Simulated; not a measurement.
# Si24H8O slab: relaxing the atoms and phonons, part 2 of 2

Aim: for Si24H8O slab, 2 runs in a chain (relaxing the atoms and phonons).

DFT PBE, scalar-relativistic, plane waves, PAW.

## (3) Phonons

It takes the final geometry of step 2.

File input.yaml:

```yaml
crystal:
  lattice:
    - [7.6805938572, 0.0, 0.0]
    - [3.8402969286, 6.6515893965, 0.0]
    - [0.0, 0.0, 25.0550759519]
  atoms:
    - { symbol: Si, position: [0.0, 0.0, 0.3592086497] }
    - { symbol: Si, position: [0.5, 0.0, 0.3592086497] }
    - { symbol: Si, position: [0.0, 0.5, 0.3592086497] }
    - { symbol: Si, position: [0.5, 0.5, 0.3592086497] }
    - { symbol: Si, position: [0.1666666667, 0.1666666667, 0.3904956164] }
    - { symbol: Si, position: [0.6666666666, 0.1666666667, 0.3904956164] }
    - { symbol: Si, position: [0.1666666666, 0.6666666667, 0.3904956164] }
    - { symbol: Si, position: [0.6666666666, 0.6666666667, 0.3904956164] }
    - { symbol: Si, position: [0.1660524127, 0.1677310738, 0.4846433865] }
    - { symbol: Si, position: [0.6662165134, 0.1677310738, 0.4846433865] }
    - { symbol: Si, position: [0.1664547885, 0.6670904229, 0.4843888614] }
    - { symbol: Si, position: [0.6700873591, 0.6598252818, 0.4853724472] }
    - { symbol: Si, position: [-0.1626430202, 0.3252860404, 0.5204090734] }
    - { symbol: Si, position: [0.3327372608, 0.3345254784, 0.5163952788] }
    - { symbol: Si, position: [-0.1679454599, 0.8339263432, 0.5149559811] }
    - { symbol: Si, position: [0.3340191167, 0.8339263432, 0.5149559811] }
    - { symbol: Si, position: [-0.1818474763, 0.3636949527, 0.6163623087] }
    - { symbol: Si, position: [0.3292183633, 0.3415632733, 0.6104770137] }
    - { symbol: Si, position: [-0.1736411756, 0.8431855081, 0.6082129028] }
    - { symbol: Si, position: [0.3304556674, 0.8431855081, 0.6082129028] }
    - { symbol: Si, position: [0.0302326597, -0.0604653195, 0.6523153267] }
    - { symbol: Si, position: [0.4959339059, 0.0081321883, 0.6414564158] }
    - { symbol: Si, position: [-0.0036232126, 0.5182037034, 0.6410322473] }
    - { symbol: Si, position: [0.4854195092, 0.5182037034, 0.6410322473] }
    - { symbol: H, position: [0.08024946, -0.16049892, 0.7059529864] }
    - { symbol: H, position: [0.4989896067, 0.0020207865, 0.7013991867] }
    - { symbol: H, position: [-0.0039445537, 0.5243752539, 0.7009714822] }
    - { symbol: H, position: [0.4795692998, 0.5243752539, 0.7009714822] }
    - { symbol: H, position: [0.0, 0.0, 0.2993405414] }
    - { symbol: H, position: [0.5, 0.0, 0.2993405414] }
    - { symbol: H, position: [0.0, 0.5, 0.2993405414] }
    - { symbol: H, position: [0.5, 0.5, 0.2993405414] }
    - { symbol: O, position: [-0.0917247195, 0.183449439, 0.6630272162] }
scf:
  occupations: { method: fixed }
output: {}
hamiltonian:
  xc: pbe
kpoints:
  mp_grid: { grid: [3, 3, 1] }
efield:
  axis: 3
  dipole_correction: true
phonons:
  method: fd
  supercell: [1, 1, 1]
  amplitude: 0.015
  rigid_motions: translations
  displaced_sites: [20, 24, 16, 18, 19, 32]
```

Run with:

```sh
$ dft run input.yaml --threads 8 --pin off --max-ram 24576MiB --backend cpu --events-out ev --progress --plain --runs-dir out
```

The log of the run, cut to the lines that bear on the results:

```text
Warning: RAYON_NUM_THREADS=8 ignored (pool sized by the plan → 8); use --threads N
[...]
Pseudopotentials: kind: paw
Pseudopotential: Si, paw, valence charge 4, recommended cutoff 420 eV (normal), Si.paw
Pseudopotential: H, paw, valence charge 1, recommended cutoff 420 eV (normal), H.paw
Pseudopotential: O, paw, valence charge 6, recommended cutoff 420 eV (normal), O.paw
Functional definition: PBE
[...]
Crystal: 33 atoms, lattice volume = 1280.018 Å³
Basis set: ecut = 420 eV, 24965 PW (Γ), exchange–correlation on 108×108×360 points (8 copies of the dense FFT grid, shifted against one another)
Bands: 88, of which v1, the nominal top of the filled ones, is band 55 counted from 1 (54 counted from 0)
Symmetry: 2 space group operations
k-points: 4 of 9 (time reversal used)
[...]
  force constants formed among 6 of 33 sites (Si 16, Si 18, Si 19, Si 20, H 24, O 32); the other 27 at rest. The modes move the named sites alone.
  the frequencies, the zero-point energy and the sums are of the block with the acoustic sum rule laid on its rows. Row sums over every site: 3.8e-4 eV/Å² at the most
  transpose residual: 4.6e-3 eV/Å²
  largest component of a force at the reference: 1.8e-3 eV/Å on a named site, 2.5e-1 eV/Å on a site at rest
  frequencies among the named sites at Γ of the cell (cm⁻¹): 140.68 162.95 177.66 208.34 258.57 357.71 364.31 368.49 373.82 386.82 418.71 453.72 496.77 636.62 650.69 779.42 952.01 2119.70
  unstable modes among the named sites: 0
  frequencies as built, with no sum rule (cm⁻¹): 140.68 162.95 177.66 208.34 258.56 357.71 364.31 368.49 373.81 386.82 418.71 453.71 496.78 636.62 650.72 779.41 952.01 2119.69
  zero-point energy: 0.576959 eV/cell   skipped modes (ω ≤ 0): 0
  not written: the harmonic force-constant file, the file of eigenvectors (these modes' are written with the force constants), the density of states and the dispersion, which are of every site
```

Wall time 2.1 min (8 threads of AMD EPYC 7R43 (Zen 3), shared host); peak memory 2.7 GiB.

## (4) Results

What follows sums up all 2 parts.

```
step  energy (eV)  gap on the mesh (eV)  time
   2   -15953.272                  1.11  61 s
```

```
            quantity                                              value
local modes (step 3)  387, 419, 454, 497, 637, 651, 779, 952, 2120 cm⁻¹
```

What this shows: The modes of step 3 move 6 of the 33 atoms alone, the rest held, so they are local, harmonic estimates and the soft ones are least sound.

These are semilocal Kohn-Sham gaps, which aren't the measured quantity. Such gaps usually fall short of the measured ones.
